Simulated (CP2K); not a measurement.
# SiH3Se (SMILES [SiH2][SeH]), step by step, part 2 of 2

CP2K 2026.2. The steps go on from the part before.

### Step 3. The quartet: energy and forces at GFN2-xTB (run 2)

File job.inp:

```
&GLOBAL
  PROJECT job
  RUN_TYPE ENERGY_FORCE
  PRINT_LEVEL MEDIUM
&END GLOBAL

&FORCE_EVAL
  METHOD QUICKSTEP
  &DFT
    CHARGE 0
    MULTIPLICITY 4
    LSD T
    &QS
      METHOD XTB
      EPS_DEFAULT 1.0E-10
      &XTB
        GFN_TYPE TBLITE
        &TBLITE
          METHOD GFN2
        &END TBLITE
        CHECK_ATOMIC_CHARGES F
      &END XTB
    &END QS
    &POISSON
      PERIODIC NONE
      POISSON_SOLVER ANALYTIC
    &END POISSON
    &SCF
      SCF_GUESS ATOMIC
      EPS_SCF 1.0E-06
      MAX_SCF 150
      ADDED_MOS 8
      &DIAGONALIZATION
        ALGORITHM STANDARD
      &END DIAGONALIZATION
      &MIXING
        METHOD DIRECT_P_MIXING
        ALPHA 0.4
      &END MIXING
      &SMEAR ON
        METHOD FERMI_DIRAC
        ELECTRONIC_TEMPERATURE [K] 300
      &END SMEAR
    &END SCF
    &PRINT
      &MOMENTS
        PERIODIC F
        REFERENCE COM
        MAX_MOMENT 1
      &END MOMENTS
      &MO ON
        ENERGIES T
        OCCUPATION_NUMBERS T
        NDIGITS 6
        &EACH
          QS_SCF 0
        &END EACH
        ADD_LAST NUMERIC
      &END MO
      &HIRSHFELD OFF
      &END HIRSHFELD
    &END PRINT
  &END DFT
  &SUBSYS
    &CELL
      ABC [angstrom] 12.5 13.6 11.3
      PERIODIC NONE
    &END CELL
    &COORD
      SCALED T
      Si   0.51271920   0.44254654   0.52657168
      Se   0.54920664   0.59357125   0.44965735
      H    0.39975840   0.43406301   0.55721814
      H    0.54782056   0.36780066   0.44278186
      H    0.60024160   0.63219934   0.55429150
    &END COORD
  &END SUBSYS
  &PRINT
    &FORCES ON
    &END FORCES
  &END PRINT
&END FORCE_EVAL
```

Command:

```sh
$ OMP_NUM_THREADS=1 cp2k.psmp job.inp > job.out
```

What it wrote, cut to the lines that bear on the results:

```text
CP2K| version string:                                       CP2K version 2026.2
[...]
 GLOBAL| Method name                                                        CP2K
[...]
 GLOBAL| Run type                                                   ENERGY_FORCE
[...]
                             - Atoms:                                          5
[...]
                             - Spherical basis functions:                     21
[...]
 Number of electrons:                                                          8
[...]
  *** SCF run converged in    15 steps ***
[...]
  Fermi energy:                                                -0.31946043083131
[...]
 TB_DIPOLE| Moment [Debye]          0.00648817      -2.35502553       2.28149670
 TB_DIPOLE| Derivative [a.u.]       0.00000000       0.00000000       0.00000000
[...]
 ENERGY| Total FORCE_EVAL ( QS ) energy [hartree]             -6.405000356797627
 FORCES| Atomic forces [hartree/bohr]
 FORCES|   Atom     x               y               z               |f|
 FORCES|      1 -8.28981015E-07  1.91601267E-07  1.50656572E-06   1.73021988E-06
 FORCES|      2 -1.73034482E-06 -1.07310245E-06 -6.14648003E-06   6.47494084E-06
 FORCES|      3 -1.73596842E-06 -4.44416109E-07  1.24565313E-06   2.18237113E-06
 FORCES|      4  1.53127058E-06 -9.55235212E-07 -1.78262433E-06   2.53673282E-06
 FORCES|      5  2.76402367E-06  2.28115251E-06  5.17688551E-06   6.29631855E-06
 FORCES| Sum     4.33672399E-17 -1.51720542E-17 -4.68392279E-17
 FORCES| Total atomic force                                       6.56111423E-17
[...]
```

It took 1.4 s on 1 thread of Intel Xeon Platinum 8259CL at 2.50GHz (Skylake/Cascade Lake), shared host; peak memory 0.19 GiB.

### Step 4. The quartet: a geometry optimisation at GFN2-xTB (run 3)

File run.inp:

```
&GLOBAL
  PROJECT run
  RUN_TYPE GEO_OPT
  PRINT_LEVEL LOW
&END GLOBAL
! ionic moves
&MOTION
  &GEO_OPT
    OPTIMIZER BFGS
    MAX_ITER 100
    MAX_FORCE 4.5E-04
    RMS_FORCE 3.0E-04
  &END GEO_OPT
  ! extra output
  &PRINT
    &TRAJECTORY
      &EACH
        GEO_OPT 1
      &END EACH
    &END TRAJECTORY
    &FORCES ON
      &EACH
        GEO_OPT 1
      &END EACH
    &END FORCES
    &RESTART OFF
    &END RESTART
    &RESTART_HISTORY OFF
    &END RESTART_HISTORY
  &END PRINT
&END MOTION
&FORCE_EVAL
  METHOD QUICKSTEP
  &DFT
    MULTIPLICITY 4
    UKS T
    ! Quickstep
    &QS
      METHOD XTB
      EPS_DEFAULT 1.0E-10
      &XTB
        GFN_TYPE TBLITE
        &TBLITE
          METHOD GFN2
        &END TBLITE
        CHECK_ATOMIC_CHARGES F
      &END XTB
    &END QS
    ! isolated system
    &POISSON
      PERIODIC NONE
      POISSON_SOLVER ANALYTIC
    &END POISSON
    &SCF
      SCF_GUESS ATOMIC
      EPS_SCF 1.0E-06
      MAX_SCF 150
      ADDED_MOS 8
      &DIAGONALIZATION
        ALGORITHM STANDARD
      &END DIAGONALIZATION
      &MIXING
        METHOD DIRECT_P_MIXING
        ALPHA 0.4
      &END MIXING
      &SMEAR ON
        METHOD FERMI_DIRAC
        ELECTRONIC_TEMPERATURE [K] 300
      &END SMEAR
    &END SCF
    &PRINT
      &MOMENTS
        PERIODIC F
        REFERENCE COM
        MAX_MOMENT 1
      &END MOMENTS
      &MULLIKEN OFF
      &END MULLIKEN
      &HIRSHFELD OFF
      &END HIRSHFELD
    &END PRINT
  &END DFT
  ! structure
  &SUBSYS
    &CELL
      ABC 12.5 13.6 11.3
      PERIODIC NONE
    &END CELL
    &COORD
      SCALED T
      Si   0.51271920   0.44254654   0.52657168
      Se   0.54920664   0.59357125   0.44965735
      H    0.39975840   0.43406301   0.55721814
      H    0.54782056   0.36780066   0.44278186
      H    0.60024160   0.63219934   0.55429150
    &END COORD
  &END SUBSYS
&END FORCE_EVAL
```

Command:

```sh
$ OMP_NUM_THREADS=1 cp2k.psmp -i run.inp > run.out 2>&1
```

What it wrote, cut to the lines that bear on the results:

```text
CP2K| version string:                                       CP2K version 2026.2
[...]
 GLOBAL| Method name                                                        CP2K
[...]
 GLOBAL| Run type                                                        GEO_OPT
[...]
                             - Atoms:                                          5
[...]
                             - Spherical basis functions:                     21
[...]
 Number of electrons:                                                          8
[...]
  *** SCF run converged in    15 steps ***
[...]
 ENERGY| Total FORCE_EVAL ( QS ) energy [hartree]             -6.405000356797627
[...]
 OPT| Step number                                                              0
[...]
 OPT| Total energy [hartree]                                       -6.4050003568
[...]
 OPT| Step number                                                              1
[...]
 OPT| Total energy [hartree]                                       -6.4050003570
[...]
 ***                    GEOMETRY OPTIMIZATION COMPLETED                      ***
[...]
  *** SCF run converged in     2 steps ***
[...]
  Fermi energy:                                                -0.31946052907033
[...]
 TB_DIPOLE| Moment [Debye]          0.00645783      -2.35505167       2.28150990
 TB_DIPOLE| Derivative [a.u.]       0.00000000       0.00000000       0.00000000
 ENERGY| Total FORCE_EVAL ( QS ) energy [hartree]             -6.405000356957166
[...]
```

It took 1.9 s on 1 thread of Intel Xeon Platinum 8259CL at 2.50GHz (Skylake/Cascade Lake), shared host; peak memory 0.19 GiB.

### Step 5. Energy and forces at GFN2-xTB (run 4)

File calc.inp:

```
&global
    project calc
    run_type ENERGY_FORCE
    print_level MEDIUM
&end

&force_eval
    method QUICKSTEP
    &dft
        charge 0
        multiplicity 2
        spin_polarized T
        &qs
            method XTB
            eps_default 1.0E-10
            &xtb
                gfn_type TBLITE
                &tblite
                    method GFN2
                &end
                check_atomic_charges F
            &end
        &end
        &poisson
            periodic NONE
            poisson_solver ANALYTIC
        &end
        &scf
            scf_guess ATOMIC
            eps_scf 1.0E-06
            max_scf 150
            added_mos 2
            &diagonalization
                algorithm STANDARD
            &end
            &mixing
                method DIRECT_P_MIXING
                alpha 0.4
            &end
            &smear ON
                method FERMI_DIRAC
                electronic_temperature [K] 300
            &end
        &end
        &print
            &moments
                periodic F
                reference COM
                max_moment 1
            &end
            &mo ON
                energies T
                occupation_numbers T
                ndigits 6
                &each
                    qs_scf 0
                &end
                add_last NUMERIC
            &end
            &hirshfeld OFF
            &end
        &end
    &end
    &subsys
        &cell
            abc [angstrom] 12.5 13.6 11.3
            periodic NONE
        &end
        &coord
            SCALED T
            Si   0.51271904   0.44254629   0.52657168
            Se   0.54920696   0.59357121   0.44965655
            H    0.39975808   0.43406276   0.55721858
            H    0.54782112   0.36780062   0.44278142
            H    0.60024192   0.63219938   0.55429177
        &end
    &end
    &print
        &forces ON
        &end
    &end
&end
```

Command:

```sh
$ OMP_NUM_THREADS=1 cp2k.psmp -i calc.inp > calc.out 2>&1
```

What it wrote, cut to the lines that bear on the results:

```text
CP2K| version string:                                       CP2K version 2026.2
[...]
 GLOBAL| Method name                                                        CP2K
[...]
 GLOBAL| Run type                                                   ENERGY_FORCE
[...]
                             - Atoms:                                          5
[...]
                             - Spherical basis functions:                     21
[...]
 Number of electrons:                                                          7
[...]
  *** SCF run converged in    16 steps ***
[...]
  Fermi energy:                                                -0.31946092349908
[...]
 TB_DIPOLE| Moment [Debye]          0.00646536      -2.35501839       2.28148941
 TB_DIPOLE| Derivative [a.u.]       0.00000000       0.00000000       0.00000000
[...]
 ENERGY| Total FORCE_EVAL ( QS ) energy [hartree]             -6.405000356949149
 FORCES| Atomic forces [hartree/bohr]
 FORCES|   Atom     x               y               z               |f|
 FORCES|      1 -5.89358205E-07  9.25424001E-07  4.00821452E-07   1.16807984E-06
 FORCES|      2 -7.48960374E-07 -1.26080017E-06 -2.88772326E-06   3.23875043E-06
 FORCES|      3 -9.36215450E-07 -4.85621407E-07  8.51120071E-07   1.35526119E-06
 FORCES|      4  8.81093871E-07 -4.23796085E-07 -9.70728956E-07   1.37776785E-06
 FORCES|      5  1.39344016E-06  1.24479366E-06  2.60651070E-06   3.20703675E-06
 FORCES| Sum    -6.93868215E-18 -1.30781887E-18  1.73641754E-18
 FORCES| Total atomic force                                       7.27123415E-18
[...]
```

Wall time 1.7 s (1 thread of Intel Xeon Platinum 8259CL at 2.50GHz (Skylake/Cascade Lake), shared host); peak memory 0.19 GiB.

### Step 6. Outcome

What follows sums up all 2 parts.

```
                                                  quantity                                   value
                  run 1, GFN2-xTB: total energy at the end                             -6.40500 Eh
run 1, GFN2-xTB: dipole moment (from atomic charges alone)                                  3.28 D
       run 4, GFN2-xTB: HOMO energy (highest over α and β)                                -8.98 eV
        run 4, GFN2-xTB: LUMO energy (lowest over α and β)                                -8.41 eV
                 run 4, GFN2-xTB: largest force on an atom                              0.000 eV/Å
                                            quartet, run 2  no result (the spin typed was ignored)
                                            quartet, run 3  no result (the spin typed was ignored)
```

The dipole (run 1, GFN2-xTB) comes from point charges on the atoms alone, without atomic dipoles, so it is partial. The optimisation (run 1, GFN2-xTB) took 30 steps and changed the energy by -0.048 eV. The dipole (run 4, GFN2-xTB) comes from point charges on the atoms alone, without atomic dipoles, so it is partial. 2 of the 4 runs ended normally but are set aside, since settings or state are in doubt.
